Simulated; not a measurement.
# F- + HBr (HBrF−): an exchange reaction of three atoms

Aim: map the energy of F- + HBr (the system F + BrH), charge −1 over two coordinates, and find its wells, ridges and stiffness.

The runs use an electronic-structure code; RKS PBE0-D4/def2-TZVPD.

## 1. The part F− alone, at the geometry typed

input.yaml

```yaml
crystal:
  periodic: [false, false, false]
  atoms:
    - { symbol: F, position_ang: [0.0, 0.0, 0.0] }
total_charge: -1
basis:
  gaussian: { orbitals: def2-TZVPD }
hamiltonian:
  xc: pbe0
```

Command:

```sh
$ dft run input.yaml --threads 1 --pin off --max-ram 2560MiB --backend cpu --events-out ev --progress --plain --runs-dir out
```

The log of the run:

```text
Warning: RAYON_NUM_THREADS=1 ignored (pool sized by the plan → 1); use --threads N
Engine: dft, aarch64-unknown-linux-gnu
Functional definition: PBE0
  parameter a = 0.25
  parameter kappa = 0.804
  parameter beta = 0.06672455060314922
  exchange = (1 - a)*pbe_x(kappa = kappa, mu = beta*pi^2/3) + a*exact_x
  correlation = pbe_c(beta = beta)
197 factors; their error is unknown
mean field evaluation 1: about -2667.0101 eV, gradient 1.6e2 eV
mean field evaluation 2: about -2658.9741 eV, gradient 2.2e2 eV
mean field evaluation 4: about -2715.5822 eV, gradient 1.3e0 eV
mean field evaluation 8: about -2715.5963 eV, gradient 3.0e-2 eV
mean field -2715.59628448 eV, -99.7963227574 hartree, gradient 3.1e-6 eV, S^2 0.000000; 0 other end points of the search recorded, 0 dependent functions left out
reference -2715.59630525 eV, -99.7963235207 hartree; 5, 5 occupied and 35, 35 virtual orbitals, 197 factors
Total energy: -2715.59630525 eV, -99.7963235207 hartree
```

Wall time 0.28 s (1 thread of Arm Neoverse N1, shared host); peak memory 0.062 GiB.

## 2. Reference run: HBr, relaxed

input.yaml

```yaml
crystal:
  periodic: [false, false, false]
  atoms:
    - { symbol: H, position_ang: [0.0, 0.0, 0.0] }
    - { symbol: Br, position_ang: [1.51, 0.0, 0.0] }
basis:
  gaussian: { orbitals: def2-TZVPD }
hamiltonian:
  xc: pbe0
  dispersion: d4
output:
  forces: true
relax:
  f_tol: 0.003
  max_steps: 120
```

Command:

```sh
$ dft run input.yaml --threads 1 --pin off --max-ram 2560MiB --backend cpu --events-out ev --progress --plain --runs-dir out
```

The log of the run:

```text
Warning: RAYON_NUM_THREADS=1 ignored (pool sized by the plan → 1); use --threads N
The last accepted step is kept in <dir> (removed where the run ends without a failure and the disk answers)
[... 7 set-up lines as earlier in the session ...]
523 factors; their error is unknown
mean field evaluation 1: about -70054.0672 eV, gradient 6.8e0 eV
mean field evaluation 2: about -70054.1214 eV, gradient 4.6e0 eV
mean field evaluation 4: about -70054.1871 eV, gradient 6.4e-2 eV
mean field evaluation 8: about -70054.5103 eV, gradient 1.6e-3 eV
mean field -70054.51027500 eV, -2574.4557679539 hartree, gradient 2.9e-6 eV, S^2 0.000000; 0 other end points of the search recorded, 0 dependent functions left out
the calculation of the forces begins
reference -70054.51030169 eV, -2574.4557689347 hartree; 18, 18 occupied and 48, 48 virtual orbitals, 523 factors
relax step   1: F+E_penalty+E_count = -70054.51582328 eV  Δ(F+E_penalty+E_count) = +0.000e0 eV  max|allowed force component| = 1.872e0 eV/Å  Δτ_max = 0.0000 Å  (26 SCF iters, accepted)
these checks for a lower state are left out or cut short: starts, cluster_reference, orbital_swaps, neighbouring_geometries, increment
523 factors; their error is unknown
mean field evaluation 16: about -70054.2784 eV, gradient 2.7e-2 eV
mean field -70054.60009393 eV, -2574.4590687385 hartree, gradient 6.4e-6 eV, S^2 0.000000; 0 other end points of the search recorded, 0 dependent functions left out
the calculation of the forces begins
reference -70054.60012026 eV, -2574.4590697061 hartree; 18, 18 occupied and 48, 48 virtual orbitals, 523 factors
relax step   2: F+E_penalty+E_count = -70054.60561472 eV  Δ(F+E_penalty+E_count) = -8.979e-2 eV  max|allowed force component| = 1.116e-1 eV/Å  Δτ_max = 0.0425 Å  (30 SCF iters, accepted)
these checks for a lower state are left out or cut short: starts, cluster_reference, orbital_swaps, neighbouring_geometries, increment
523 factors; their error is unknown
mean field -70054.60033661 eV, -2574.4590776570 hartree, gradient 5.9e-6 eV, S^2 0.000000; 0 other end points of the search recorded, 0 dependent functions left out
the calculation of the forces begins
reference -70054.60036292 eV, -2574.4590786239 hartree; 18, 18 occupied and 48, 48 virtual orbitals, 523 factors
relax step   3: F+E_penalty+E_count = -70054.60585589 eV  Δ(F+E_penalty+E_count) = -2.412e-4 eV  max|allowed force component| = 6.752e-3 eV/Å  Δτ_max = 0.0023 Å  (30 SCF iters, accepted)
these checks for a lower state are left out or cut short: starts, cluster_reference, orbital_swaps, neighbouring_geometries, increment
523 factors; their error is unknown
mean field evaluation 32: about -70054.2787 eV, gradient 7.8e-5 eV
mean field -70054.60033740 eV, -2574.4590776859 hartree, gradient 5.9e-6 eV, S^2 0.000000; 0 other end points of the search recorded, 0 dependent functions left out
the calculation of the forces begins
reference -70054.60036371 eV, -2574.4590786528 hartree; 18, 18 occupied and 48, 48 virtual orbitals, 523 factors
relax step   4: F+E_penalty+E_count = -70054.60585676 eV  Δ(F+E_penalty+E_count) = -8.723e-7 eV  max|allowed force component| = 1.259e-5 eV/Å  Δτ_max = 0.0001 Å  (32 SCF iters, accepted)
523 factors; their error is unknown
mean field -70054.60033740 eV, -2574.4590776859 hartree, gradient 5.9e-6 eV, S^2 0.000000; 1 other end points of the search recorded, 0 dependent functions left out
the calculation of the forces begins
reference -70054.60036371 eV, -2574.4590786528 hartree; 18, 18 occupied and 48, 48 virtual orbitals, 523 factors
Total energy: -70054.60588307 eV, -2574.4592814855 hartree
Atom 0 at     0.044666     0.000000     0.000000 Å, force     0.000013     0.000000     0.000000 eV/Å
Atom 1 at     1.465334    -0.000000    -0.000000 Å, force    -0.000013     0.000000    -0.000000 eV/Å
Dipole moment:    -0.182276    -0.000000    -0.000000 e Å
```

Run time: 8.6 s. Hardware: 1 thread of Arm Neoverse N1, shared host; peak memory 0.11 GiB.

Step by step:

| step | energy from step 1 (eV) | largest force component (eV/Å) |
| --- | --- | --- |
| 1 | 0.0000 | 1.8723 |
| 2 | -0.0898 | 0.1116 |
| 3 | -0.0900 | 0.0068 |
| 4 | -0.0900 | 0.0000 |

The bond:

| bond | before (Å) | after (Å) | change (Å) |
| --- | --- | --- | --- |
| H1–Br2 | 1.510 | 1.421 | -0.089 |

## 3. The grid

The axes are (1) distance F1–H2: 17 values from 0.728 to 2.728 Å; (2) distance H2–Br3: 17 values from 1.208 to 3.208 Å.

Nothing else is relaxed (the angle F1–H2–Br3 is fixed at 140 degrees). Energies count from F with charge -1 far from the relaxed HBr (each part in its own basis).

Below, 3 of the grid's runs; all are launched alike.

## 4. The run at distance F1–H2 = 0.955 Å, distance H2–Br3 = 2.294 Å

input.yaml

```yaml
crystal:
  periodic: [false, false, false]
  atoms:
    - { symbol: F, position_ang: [-0.955, 0.0, 0.0] }
    - { symbol: H, position_ang: [0.0, 0.0, 0.0] }
    - { symbol: Br, position_ang: [1.757306, 1.474555, 0.0] }
total_charge: -1
basis:
  gaussian: { orbitals: def2-TZVPD }
hamiltonian:
  xc: pbe0
  dispersion: d4
output:
  forces: true
```

Command:

```sh
$ dft run input.yaml --threads 1 --pin off --max-ram 2560MiB --backend cpu --events-out ev --progress --plain --runs-dir out
```

The log of the run:

```text
Warning: RAYON_NUM_THREADS=1 ignored (pool sized by the plan → 1); use --threads N
[... 7 set-up lines as earlier in the session ...]
720 factors; their error is unknown
mean field evaluation 1: about -72771.2315 eV, gradient 3.1e1 eV
mean field evaluation 2: about -72770.4272 eV, gradient 4.2e1 eV
mean field evaluation 4: about -72772.6868 eV, gradient 1.2e0 eV
mean field evaluation 8: about -72773.0206 eV, gradient 4.1e-1 eV
mean field evaluation 16: about -72773.0207 eV, gradient 4.5e-5 eV
mean field -72773.02068377 eV, -2674.3591828034 hartree, gradient 4.5e-5 eV, S^2 0.000000; 0 other end points of the search recorded, 0 dependent functions left out
the calculation of the forces begins
reference -72773.02071873 eV, -2674.3591840882 hartree; 23, 23 occupied and 83, 83 virtual orbitals, 720 factors
Total energy: -72773.03938106 eV, -2674.3598699163 hartree
Atom 0 at    -0.955000     0.000000     0.000000 Å, force     0.095151    -0.616323    -0.000000 eV/Å
Atom 1 at     0.000000     0.000000     0.000000 Å, force    -0.198905     0.864201    -0.000000 eV/Å
Atom 2 at     1.757306     1.474555     0.000000 Å, force     0.103754    -0.247878    -0.000000 eV/Å
Dipole moment:     0.023025    -0.107122    -0.000000 e Å
```

It took 3.6 s on 1 thread of Arm Neoverse N1, shared host; peak memory 0.16 GiB.

Energy on the map's scale: −65 kcal/mol.

## 5. Grid point distance F1–H2 = 2.104 Å, distance H2–Br3 = 1.208 Å

input.yaml

```yaml
crystal:
  periodic: [false, false, false]
  atoms:
    - { symbol: F, position_ang: [-2.104, 0.0, 0.0] }
    - { symbol: H, position_ang: [0.0, 0.0, 0.0] }
    - { symbol: Br, position_ang: [0.925382, 0.776487, 0.0] }
total_charge: -1
basis:
  gaussian: { orbitals: def2-TZVPD }
hamiltonian:
  xc: pbe0
  dispersion: d4
output:
  forces: true
```

Command:

```sh
$ dft run input.yaml --threads 1 --pin off --max-ram 2560MiB --backend cpu --events-out ev --progress --plain --runs-dir out
```

The log of the run:

```text
Warning: RAYON_NUM_THREADS=1 ignored (pool sized by the plan → 1); use --threads N
[... 7 set-up lines as earlier in the session ...]
720 factors; their error is unknown
mean field evaluation 1: about -72769.1821 eV, gradient 2.0e1 eV
mean field evaluation 2: about -72769.2602 eV, gradient 2.1e1 eV
mean field evaluation 4: about -72769.7111 eV, gradient 6.6e-1 eV
mean field evaluation 8: about -72770.0388 eV, gradient 3.6e-1 eV
mean field evaluation 16: about -72770.0389 eV, gradient 7.8e-5 eV
mean field -72770.03887689 eV, -2674.2496034217 hartree, gradient 7.8e-5 eV, S^2 0.000000; 0 other end points of the search recorded, 0 dependent functions left out
the calculation of the forces begins
reference -72770.03891219 eV, -2674.2496047190 hartree; 23, 23 occupied and 83, 83 virtual orbitals, 720 factors
Total energy: -72770.05984700 eV, -2674.2503740589 hartree
Atom 0 at    -2.104000     0.000000     0.000000 Å, force     0.461836    -0.156764    -0.000000 eV/Å
Atom 1 at     0.000000     0.000000     0.000000 Å, force    -8.633441    -6.343592     0.000000 eV/Å
Atom 2 at     0.925382     0.776487     0.000000 Å, force     8.171605     6.500356    -0.000000 eV/Å
Dipole moment:     1.853558     0.422780     0.000000 e Å
```

It took 3.6 s on 1 thread of Arm Neoverse N1, shared host; peak memory 0.16 GiB.

On the map this point reads 3.3 kcal/mol.

## 6. The run at distance F1–H2 = 0.782 Å, distance H2–Br3 = 2.155 Å

input.yaml

```yaml
crystal:
  periodic: [false, false, false]
  atoms:
    - { symbol: F, position_ang: [-0.782, 0.0, 0.0] }
    - { symbol: H, position_ang: [0.0, 0.0, 0.0] }
    - { symbol: Br, position_ang: [1.650826, 1.385207, 0.0] }
total_charge: -1
basis:
  gaussian: { orbitals: def2-TZVPD }
hamiltonian:
  xc: pbe0
  dispersion: d4
output:
  forces: true
```

Command:

```sh
$ dft run input.yaml --threads 1 --pin off --max-ram 2560MiB --backend cpu --events-out ev --progress --plain --runs-dir out
```

The log of the run:

```text
Warning: RAYON_NUM_THREADS=1 ignored (pool sized by the plan → 1); use --threads N
[... 7 set-up lines as earlier in the session ...]
720 factors; their error is unknown
mean field evaluation 1: about -72770.6606 eV, gradient 2.3e1 eV
mean field evaluation 2: about -72770.4957 eV, gradient 2.8e1 eV
mean field evaluation 4: about -72771.5369 eV, gradient 8.4e-1 eV
mean field evaluation 8: about -72771.8699 eV, gradient 4.3e-1 eV
mean field evaluation 16: about -72771.8700 eV, gradient 1.4e-5 eV
mean field -72771.87004333 eV, -2674.3168975473 hartree, gradient 1.4e-5 eV, S^2 0.000000; 0 other end points of the search recorded, 0 dependent functions left out
the calculation of the forces begins
reference -72771.87007758 eV, -2674.3168988060 hartree; 23, 23 occupied and 83, 83 virtual orbitals, 720 factors
Total energy: -72771.88976668 eV, -2674.3176223671 hartree
Atom 0 at    -0.782000     0.000000     0.000000 Å, force   -16.015194    -0.916604    -0.000000 eV/Å
Atom 1 at     0.000000     0.000000     0.000000 Å, force    15.161134     0.634160     0.000000 eV/Å
Atom 2 at     1.650826     1.385207     0.000000 Å, force     0.854060     0.282444     0.000000 eV/Å
Dipole moment:    -0.083757    -0.146290     0.000000 e Å
```

It took 3.7 s on 1 thread of Arm Neoverse N1, shared host; peak memory 0.16 GiB.

On the map this point reads −39 kcal/mol.

## 7. All points together

289 points were computed. Energies in kcal/mol, from F with charge -1 far from the relaxed HBr (each part in its own basis); the table lists every other line.

| distance H2–Br3 (Å) ↓, distance F1–H2 (Å) → | 0.728 | 0.862 | 1.058 | 1.287 | 1.540 | 1.814 | 2.104 | 2.409 | 2.728 |
| --- | --- | --- | --- | --- | --- | --- | --- | --- | --- |
| 3.208 | −15 | −56 | −52 | −22 | 11 | 37 | 57 | 70 | 79 |
| 2.889 | −16 | −58 | −55 | −26 | 5 | 30 | 49 | 61 | 70 |
| 2.584 | −17 | −60 | −58 | −32 | −3 | 21 | 38 | 50 | 59 |
| 2.294 | −15 | −60 | −61 | −38 | −12 | 9 | 24 | 35 | 43 |
| 2.020 | −9 | −56 | −62 | −44 | −23 | −5 | 8 | 18 | 25 |
| 1.767 | 9 | −44 | −58 | −48 | −33 | −19 | −8 | −1 | 5 |
| 1.538 | 48 | −15 | −42 | −43 | −36 | −28 | −20 | −14 | −10 |
| 1.342 | 115 | 38 | −7 | −23 | −25 | −21 | −17 | −13 | −9 |
| 1.208 | 195 | 102 | 40 | 11 | 1 | 1 | 3 | 7 | 9 |

On the same grid, largest force on an atom (eV/Å):

```
distance H2–Br3 (Å) ↓, distance F1–H2 (Å) →  0.728  0.862  1.058  1.287  1.540  1.814  2.104  2.409  2.728
                                      3.208   25.2    5.0    4.6    6.1    4.9    3.5    2.3    1.5    1.0
                                      2.889   25.3    5.2    4.3    5.8    4.7    3.3    2.2    1.5    1.4
                                      2.584   25.5    5.5    3.9    5.3    4.4    3.1    2.1    1.9    2.0
                                      2.294   25.9    6.0    3.3    4.7    3.9    2.8    2.3    2.5    2.6
                                      2.020   26.9    7.1    2.8    3.9    3.3    2.4    2.8    3.1    3.2
                                      1.767   28.8    9.0    2.3    3.1    2.5    2.2    2.8    3.1    3.3
                                      1.538   32.1   12.2    5.0    3.1    2.2    1.4    1.2    1.6    1.8
                                      1.342   37.3   16.9   11.5    7.6    5.3    4.5    3.9    3.4    3.1
                                      1.208   42.6   26.7   20.0   15.2   12.4   11.1   10.7   10.4   10.2
```

## 8. Outcome

| quantity | value |
| --- | --- |
| lowest point | distance F1–H2 = 0.955 Å, distance H2–Br3 = 2.294 Å, −65 kcal/mol |
| highest computed point | distance F1–H2 = 0.728 Å, distance H2–Br3 = 1.208 Å, 261 kcal/mol above the lowest |
| largest force on an atom (eV/Å) | 0.6 at distance F1–H2 = 2.728 Å, distance H2–Br3 = 1.435 Å to 42.6 at distance F1–H2 = 0.728 Å, distance H2–Br3 = 1.208 Å; 0.9 at the lowest point |
| time for the whole task | 18 min on 1 thread, shared host |

In words: The lowest computed point is at distance F1–H2 = 0.955 Å, distance H2–Br3 = 2.294 Å, −65 kcal/mol from F with charge -1 far from the relaxed HBr (each part in its own basis). No other kind of well shows on this grid. The highest computed point, distance F1–H2 = 0.728 Å, distance H2–Br3 = 1.208 Å, lies 261 kcal/mol above the lowest. Round the minimum the valley is somewhat tilted: raising distance F1–H2 shifts the best value of distance H2–Br3 downwards (coupling k₁₂/√(k₁₁k₂₂) about 0.4). 
